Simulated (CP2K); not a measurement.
# GFN2-xTB run of C2H4ClPSi (SMILES C#C[SiH](P)Cl)

Aim: the vertical ionisation energy of C2H4ClPSi at GFN2-xTB, from 2 runs. 

The calculation is run with CP2K 2026.2.

2 further runs of the same task are left out: 2 set aside as unsound or not needed.

## Step 1: The system as given

C2H4ClPSi: 9 atoms, total charge 0, spin state singlet. As SMILES, `C#C[SiH](P)Cl`. The shape is that of a GFN2-xTB optimisation. This is one conformer, not always the lowest.

Bond lengths: C1–C2 1.203 Å, C2–Si3 1.854 Å, Si3–P4 2.252 Å, Si3–Cl5 2.026 Å, C1–H6 1.052 Å, Si3–H7 1.463 Å, P4–H8 1.384 Å, P4–H9 1.386 Å. Some angles: C1–C2–Si3 177.6°, C2–Si3–P4 113.3°, C2–Si3–Cl5 107.9°, P4–Si3–Cl5 107.9°, C2–C1–H6 179.5°, C2–Si3–H7 108.2°, P4–Si3–H7 109.6°, Cl5–Si3–H7 109.9°, Si3–P4–H8 94.2°, Si3–P4–H9 95.6°.

## Step 2: Energy and forces at GFN2-xTB

molecule.inp reads:

```
&FORCE_EVAL
  METHOD QUICKSTEP
  &DFT
    ! Quickstep
    &QS
      METHOD XTB
      EPS_DEFAULT 1.0E-10
      &XTB
        GFN_TYPE TBLITE
        &TBLITE
          METHOD GFN2
        &END TBLITE
        CHECK_ATOMIC_CHARGES F
      &END XTB
    &END QS
    ! no periodic images
    &POISSON
      PERIODIC NONE
      POISSON_SOLVER ANALYTIC
    &END POISSON
    &SCF
      SCF_GUESS ATOMIC
      EPS_SCF 1.0E-07
      MAX_SCF 150
      ADDED_MOS 4
      &DIAGONALIZATION
        ALGORITHM STANDARD
      &END DIAGONALIZATION
      &MIXING
        METHOD DIRECT_P_MIXING
        ALPHA 0.4
      &END MIXING
    &END SCF
    &PRINT
      &MOMENTS
        PERIODIC F
        REFERENCE COM
        MAX_MOMENT 1
      &END MOMENTS
      &MO ON
        ENERGIES T
        OCCUPATION_NUMBERS T
        NDIGITS 6
        &EACH
          QS_SCF 0
        &END EACH
        ADD_LAST NUMERIC
      &END MO
      &HIRSHFELD OFF
      &END HIRSHFELD
    &END PRINT
  &END DFT
  &SUBSYS
    ! box in angstrom
    &CELL
      ABC 13.4 13.5 15
      PERIODIC NONE
    &END CELL
    &COORD
      UNIT bohr
      C     -1.7849786     2.1180617     3.4954831
      C     -0.6254804     1.6306069     1.6026200
      Si     1.0785045     0.7579880    -1.3310097
      P      0.9965471    -3.4171729    -2.1491288
      Cl    -0.6102493     2.5631111    -4.2540759
      H     -2.7890468     2.5578955     5.1550217
      H      3.7002727     1.6029980    -1.0924507
      H      1.6059271    -4.1049009     0.3004854
      H     -1.5714585    -3.7086064    -1.7269451
    &END COORD
    &TOPOLOGY
      &CENTER_COORDINATES
      &END CENTER_COORDINATES
    &END TOPOLOGY
  &END SUBSYS
  ! extra output
  &PRINT
    &FORCES ON
    &END FORCES
  &END PRINT
&END FORCE_EVAL

&GLOBAL
  PROJECT molecule
  RUN_TYPE ENERGY_FORCE
  PRINT_LEVEL MEDIUM
&END GLOBAL
```

The run is started by

```bash
$ OMP_NUM_THREADS=1 cp2k.psmp molecule.inp > molecule.out
```

What it wrote:

```text
CP2K| version string:                                       CP2K version 2026.2
[...]
 GLOBAL| Method name                                                        CP2K
[...]
 GLOBAL| Run type                                                   ENERGY_FORCE
[...]
                             - Atoms:                                          9
[...]
                             - Spherical basis functions:                     39
[...]
 Number of electrons:                                                         28
[...]
  *** SCF run converged in    24 steps ***
[...]
  Fermi energy:                                                -0.27015997430130
[...]
 TB_DIPOLE| Moment [Debye]          0.53422841       0.25336824       2.34359821
 TB_DIPOLE| Derivative [a.u.]       0.00000000       0.00000000       0.00000000
[...]
 ENERGY| Total FORCE_EVAL ( QS ) energy [hartree]            -15.077671318865997
 FORCES| Atomic forces [hartree/bohr]
 FORCES|   Atom     x               y               z               |f|
 FORCES|      1 -2.64353141E-04 -3.93428710E-04  3.12603302E-04   5.67793587E-04
 FORCES|      2  1.51115254E-04  9.92053633E-05 -2.72646341E-04   3.27129258E-04
 FORCES|      3 -1.66315711E-04 -1.08339393E-04 -3.02075916E-04   3.61452900E-04
 FORCES|      4  2.01238832E-04  2.04451036E-05  1.77512892E-04   2.69120599E-04
 FORCES|      5  5.66526216E-05  1.33756299E-04 -2.79461073E-06   1.45286189E-04
 FORCES|      6  1.13162466E-05  2.10591625E-04  3.14121248E-05   2.13221977E-04
 FORCES|      7  2.63275801E-05 -4.63940632E-05 -4.30297191E-05   6.85354456E-05
 FORCES|      8 -8.66796289E-05 -1.22145823E-04 -9.92901481E-05   1.79698340E-04
 FORCES|      9  7.06979467E-05  2.06309598E-04  1.98308416E-04   2.94767837E-04
 FORCES| Sum     5.81267890E-17  6.61363325E-17  2.69315820E-16
 FORCES| Total atomic force                                       2.83343870E-16
[...]
```

Wall time 1.2 s (1 thread of Intel Xeon Platinum 8259CL at 2.50GHz (Skylake/Cascade Lake), shared host); peak memory 0.19 GiB.

## Step 3: The doublet cation at the same level

job.inp reads:

```
&GLOBAL
    PROJECT_NAME job
    RUN_TYPE ENERGY_FORCE
    PRINT_LEVEL MEDIUM
&END GLOBAL
&FORCE_EVAL
    METHOD QS
    &DFT
        CHARGE 1
        MULTIPLICITY 2
        LSD T
        &QS
            METHOD XTB
            EPS_DEFAULT 1.0E-10
            &XTB
                GFN_TYPE TBLITE
                &TBLITE
                    METHOD GFN2
                &END TBLITE
                CHECK_ATOMIC_CHARGES F
            &END XTB
        &END QS
        &POISSON
            PERIODIC NONE
            POISSON_SOLVER ANALYTIC
        &END POISSON
        &SCF
            SCF_GUESS ATOMIC
            EPS_SCF 1.0E-07
            MAX_SCF 150
            ADDED_MOS 2
            &DIAGONALIZATION
                ALGORITHM STANDARD
            &END DIAGONALIZATION
            &MIXING
                METHOD DIRECT_P_MIXING
                ALPHA 0.4
            &END MIXING
            &SMEAR ON
                METHOD FERMI_DIRAC
                ELECTRONIC_TEMPERATURE [K] 300
            &END SMEAR
        &END SCF
        ! extra output
        &PRINT
            &MOMENTS
                PERIODIC F
                REFERENCE COM
                MAX_MOMENT 1
            &END MOMENTS
            &MO ON
                ENERGIES T
                OCCUPATION_NUMBERS T
                NDIGITS 6
                &EACH
                    QS_SCF 0
                &END EACH
                ADD_LAST NUMERIC
            &END MO
            &HIRSHFELD OFF
            &END HIRSHFELD
        &END PRINT
    &END DFT
    &SUBSYS
        ! vacuum box
        &CELL
            ABC 13.4 13.5 15
            PERIODIC NONE
        &END CELL
        &COORD
            UNIT bohr
            C     -1.7849786     2.1180617     3.4954831
            C     -0.6254804     1.6306069     1.6026200
            Si     1.0785045     0.7579880    -1.3310097
            P      0.9965471    -3.4171729    -2.1491288
            Cl    -0.6102493     2.5631111    -4.2540759
            H     -2.7890468     2.5578955     5.1550217
            H      3.7002727     1.6029980    -1.0924507
            H      1.6059271    -4.1049009     0.3004854
            H     -1.5714585    -3.7086064    -1.7269451
        &END COORD
        &TOPOLOGY
            &CENTER_COORDINATES
            &END CENTER_COORDINATES
        &END TOPOLOGY
    &END SUBSYS
    ! extra output
    &PRINT
        &FORCES ON
        &END FORCES
    &END PRINT
&END FORCE_EVAL
```

The run is started by

```bash
$ OMP_NUM_THREADS=1 cp2k.psmp -i job.inp -o job.out
```

What it wrote:

```text
CP2K| version string:                                       CP2K version 2026.2
[...]
 GLOBAL| Method name                                                        CP2K
[...]
 GLOBAL| Run type                                                   ENERGY_FORCE
[...]
                             - Atoms:                                          9
[...]
                             - Spherical basis functions:                     39
[...]
 Number of electrons:                                                         14
[...]
  *** SCF run converged in    30 steps ***
[...]
  Fermi energy:                                                -0.58194717954556
[...]
 TB_DIPOLE| Moment [Debye]          1.37780871      -3.13436797       2.89323481
 TB_DIPOLE| Derivative [a.u.]       0.00000000       0.00000000       0.00000000
[...]
 ENERGY| Total FORCE_EVAL ( QS ) energy [hartree]            -14.594778771572711
 FORCES| Atomic forces [hartree/bohr]
 FORCES|   Atom     x               y               z               |f|
 FORCES|      1 -3.60752981E-03 -6.46454520E-04  5.27747274E-03   6.42525434E-03
 FORCES|      2  4.59043083E-03 -1.08756686E-02 -9.66875419E-03   1.52589983E-02
 FORCES|      3 -1.38313282E-03  4.34399379E-02 -5.03780265E-03   4.37529510E-02
 FORCES|      4 -1.89270488E-03 -7.86305987E-03  2.78981120E-03   8.55529595E-03
 FORCES|      5  2.42729302E-03 -7.80932286E-03  4.98360886E-03   9.57672346E-03
 FORCES|      6 -7.22968088E-04  2.68928691E-03  2.14494483E-03   3.51507258E-03
 FORCES|      7  2.07312504E-03 -6.69392663E-03  4.40484733E-06   7.00760448E-03
 FORCES|      8  3.57245008E-03 -6.81494872E-03  2.64413226E-03   8.13617607E-03
 FORCES|      9 -5.05696337E-03 -5.42584366E-03 -3.13781789E-03   8.05348118E-03
 FORCES| Sum     9.88792381E-17  2.68882139E-17 -2.81892565E-16
 FORCES| Total atomic force                                       2.99939157E-16
[...]
```

Wall time 1.6 s (1 thread of Intel Xeon Platinum 8259CL at 2.50GHz (Skylake/Cascade Lake), shared host); peak memory 0.19 GiB.

## Step 4: Results

At GFN2-xTB:

| quantity | value |
| --- | --- |
| singlet C2H4ClPSi: total energy | -15.07767 Eh |
| singlet C2H4ClPSi: dipole moment (from atomic charges alone) | 2.42 D |
| singlet C2H4ClPSi: HOMO energy | -10.63 eV |
| singlet C2H4ClPSi: LUMO energy | -6.45 eV |
| singlet C2H4ClPSi: HOMO–LUMO gap | 4.17 eV |
| singlet C2H4ClPSi: largest force on an atom | 0.029 eV/Å |
| doublet cation: total energy | -14.59478 Eh |
| doublet cation: HOMO energy (highest over α and β) | -16.01 eV |
| doublet cation: LUMO energy (lowest over α and β) | -15.66 eV |
| doublet cation: largest force on an atom | 2.250 eV/Å |
| vertical ionisation energy (to the doublet cation) | 13.140 eV |

In words: The vertical ionisation energy comes to 13.14 eV (1268 kJ/mol). xTB total energies overstate such differences by several eV unless an empirical shift is taken off; none is applied here. The dipole (singlet C2H4ClPSi) comes from point charges on the atoms alone, without atomic dipoles, so it is partial.
